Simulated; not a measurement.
**C4N: a trial structure relaxed**

Where does this trial cell of C4N go when cell and atoms are let free?

Method: DFT PBE, scalar-relativistic, plane waves, PAW.

### Step 1. The structure to begin with

It takes space group C2/m (No. 12, monoclinic). Conventional cell: a = 4.041 Å, b = 2.859 Å, c = 3.248 Å, α = 90.00°, β = 108.86°, γ = 90.00°. C (site symmetry m) is surrounded by 4 C at 1.34 to 1.47 Å and 1 N at 1.47 Å. C (site symmetry m) is surrounded by 1 N at 1.42 Å and 4 C at 1.43 to 1.47 Å. N (site symmetry 2/m) has 4 C at 1.42 to 1.47 Å as nearest neighbours.

Structure file:

```xyz
5
Lattice="2.0205 -1.4294 0.0000 2.0205 1.4294 0.0000 -1.0497 0.0000 3.0735" Properties=species:S:1:pos:R:3 pbc="T T T"
C    -0.0511    0.0000    2.0131
C     3.0424    0.0000    1.0604
C     1.9735    0.0000    2.0746
C     1.0179    0.0000    0.9989
N     2.0205    0.0000    0.0000
```

A structure generator made this guess: 4-, 5-connected net, elements by coordination (C2/m, No. 12). Lengths come from tabulated atomic sizes and are only a guess.

### Step 2. A first look at the guess

input.yaml reads:

```yaml
crystal:
  lattice:
    - [2.0205194, -1.42937525, 0.0]
    - [2.0205194, 1.42937525, 0.0]
    - [-1.04968299, 0.0, 3.07348112]
  atoms:
    - { symbol: C, position: [0.1575, 0.1575, 0.655] }
    - { symbol: C, position: [0.8425, 0.8425, 0.345] }
    - { symbol: C, position: [0.6637, 0.6637, 0.67499998] }
    - { symbol: C, position: [0.3363, 0.3363, 0.32500002] }
    - { symbol: "N", position: [0.5, 0.5, 0.0] }
basis:
  ecutwfc: 420
kpoints:
  mp_grid: { grid: [8, 8, 6] }
hamiltonian:
  xc: pbe
scf:
  occupations: { method: gaussian, width: 0.1 }
  lower_state_search: "off"
output:
  forces: true
  stress: true
  eigenvalues: true
```

Started as:

```
dft run input.yaml --threads 1 --pin off --max-ram 2560MiB --backend cpu --events-out ev --progress --plain --runs-dir out
```

The log of the run, shortened:

```text
[...]
SCF converged after 7 iterations
Free energy (F): -1362.633589 eV
[...]
E sigma→0 (E₀):  -1362.630975 eV
Entropy (-TS):   -0.005229 eV (-1.046 meV/atom)
Fermi energy:    25.420836 eV
[...]
--- Forces (eV/Å), atoms counted from 1 ---
  atom   1  C      4.21130264    -0.00000000     1.41931268
  atom   2  C     -4.21130264     0.00000000    -1.41931268
  atom   3  C     -1.35394019    -0.00000000     1.38840365
  atom   4  C      1.35394019     0.00000000    -1.38840365
  atom   5  N      0.00000000     0.00000000     0.00000000
[...]
--- Stress (GPa, compression-positive) ---
      413.011535       0.000000      18.559473
        0.000000     474.036263      -0.000000
       18.559478      -0.000000     396.064387
  P = ⅓ Tr σ = 427.7041 GPa (4277.041 kbar)
--- Band table (eV; the first three rows and the last of 114) ---
  k-point 0: bands = ["-6.6471", "4.4392", "6.2256", "13.0384", "13.1377", "14.5327", "15.9527", "16.6591", "18.9406", "19.9842", "26.8460", "28.2423", "29.9208", "31.8078", "34.0031", "34.9042"]
[...]
```

It took 1.2 s on 1 thread of AMD EPYC 9R45 (Zen 5), shared host; peak memory 0.33 GiB.

Read-out: pressure 427.7 GPa, largest force 4.44 eV/Å, gap on this mesh none (metal). A guess like this is first relaxed loosely on the coarse mesh.

### Step 3. Spin check on a coarse mesh

input.yaml reads:

```yaml
crystal:
  lattice:
    - [2.0205194, -1.42937525, 0.0]
    - [2.0205194, 1.42937525, 0.0]
    - [-1.04968299, 0.0, 3.07348112]
  atoms:
    - { symbol: C, position: [0.1575, 0.1575, 0.655], spin: 1.0 }
    - { symbol: C, position: [0.8425, 0.8425, 0.345], spin: 1.0 }
    - { symbol: C, position: [0.6637, 0.6637, 0.67499998], spin: 1.0 }
    - { symbol: C, position: [0.3363, 0.3363, 0.32500002], spin: 1.0 }
    - { symbol: "N", position: [0.5, 0.5, 0.0], spin: 1.0 }
basis:
  ecutwfc: 420
kpoints:
  mp_grid: { grid: [8, 8, 6] }
hamiltonian:
  xc: pbe
scf:
  occupations: { method: gaussian, width: 0.1 }
  lower_state_search: "off"
output:
  forces: true
  stress: true
  eigenvalues: true
  populations: true
magnetization:
  spin_polarized: true
```

Started as:

```
dft run input.yaml --threads 1 --pin off --max-ram 2560MiB --backend cpu --events-out ev --progress --plain --runs-dir out
```

The log of the run, shortened:

```text
[...]
SCF converged after 17 iterations
Magnetization: -0.0000 μB (10.5000 up, 10.5000 down)
Absolute magnetization: 0.0000 μB (∫|ρ↑−ρ↓|, with the PAW one-centre terms)
Spin contamination: 0.0000 ħ² per cell (⟨S²⟩ above its minimum at these occupations)
[...]
  k-point 0 ↑: bands = ["-6.6471", "4.4392", "6.2256", "13.0384", "13.1377", "14.5327", "15.9527", "16.6591", "18.9406", "19.9842", "26.8460", "28.2423", "29.9208", "31.8078", "34.0031", "34.9041", "37.7169", "41.3177"]
[...]
--- Löwdin populations: 5 sites ---
  site symbol       q [e]    m [muB]
     0      C      3.9467    -0.0000
     1      C      3.9467    -0.0000
     2      C      3.9529     0.0000
     3      C      3.9529     0.0000
     4      N      5.0537    -0.0000
  spilling = 0.007009 (of n_electrons = 21.000000)
```

It took 4.5 s on 1 thread of AMD EPYC 9R45 (Zen 5), shared host; peak memory 0.35 GiB.

By site:

```csv
atom,Löwdin electrons
C1,3.95
C2,3.95
C3,3.95
C4,3.95
N5,5.05
```

The same cell is solved with trial moments on C and N. The largest site moment that stays is 0.00 μB and the cell's total 0.00 μB. The workflow keeps spin only above 0.25 μB on a site, so the next run goes without spin.

(Part 1 of 3 ends here.)
